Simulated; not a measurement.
**NaIn: single points about a listed cell**

Method: DFT PBEsol, scalar-relativistic, plane waves, PAW.

## (1) Starting point

The structure is cubic, space group Fd-3m (No. 227). The conventional cell has a = 7.332 Å, b = 7.332 Å, c = 7.332 Å, α = 90.00°, β = 90.00°, γ = 90.00°. Around Na (site symmetry -43m) lie 4 In at 3.17 Å and 4 Na at 3.17 Å. Around In (site symmetry -43m) lie 4 Na at 3.17 Å and 4 In at 3.17 Å.

Coordinates:

```cif
data_structure
_symmetry_space_group_name_H-M 'Fd-3m:1'
_symmetry_Int_Tables_number 227
_cell_length_a 7.3320
_cell_length_b 7.3320
_cell_length_c 7.3320
_cell_angle_alpha 90.000
_cell_angle_beta 90.000
_cell_angle_gamma 90.000
_cell_volume 394.16
loop_
_atom_site_label
_atom_site_type_symbol
_atom_site_symmetry_multiplicity
_atom_site_Wyckoff_symbol
_atom_site_fract_x
_atom_site_fract_y
_atom_site_fract_z
_atom_site_occupancy
Na1 Na 8 b 0.00000 0.00000 0.50000 1
In1 In 8 a 0.50000 0.00000 0.50000 1
```

The structure comes from the Crystallography Open Database.

## (2) One element swapped: In → Sc, probe on a coarse mesh

What differs from the listed cell: Sc takes all sites of In, and lengths are scaled by 1.055 as a first guess of the size; strain xx, yy, zz, yz, xz, xy = -0.8, -0.8, -0.8, +0.0, +0.0, +0.0 %.

The input, input.yaml:

```yaml
crystal:
  lattice:
    - [0.0, 3.8334122225, 3.8334122225]
    - [3.8334122225, 0.0, 3.8334122225]
    - [3.8334122225, 3.8334122225, 0.0]
  atoms:
    - { symbol: Na, position: [0.0, 0.0, 0.0] }
    - { symbol: Na, position: [0.25, 0.25, 0.25] }
    - { symbol: Sc, position: [0.5, 0.5, 0.5] }
    - { symbol: Sc, position: [0.75, 0.75, 0.75] }
basis:
  ecutwfc: 420
kpoints:
  mp_grid: { grid: [4, 4, 4] }
hamiltonian:
  xc: pbesol
scf:
  occupations: { method: gaussian, width: 0.1 }
output:
  forces: true
  stress: true
  eigenvalues: true
```

What time and memory should one allow on 1 thread of an x86-64 CPU, shared host?

About 1.4 s, with a peak of 0.4 GiB.
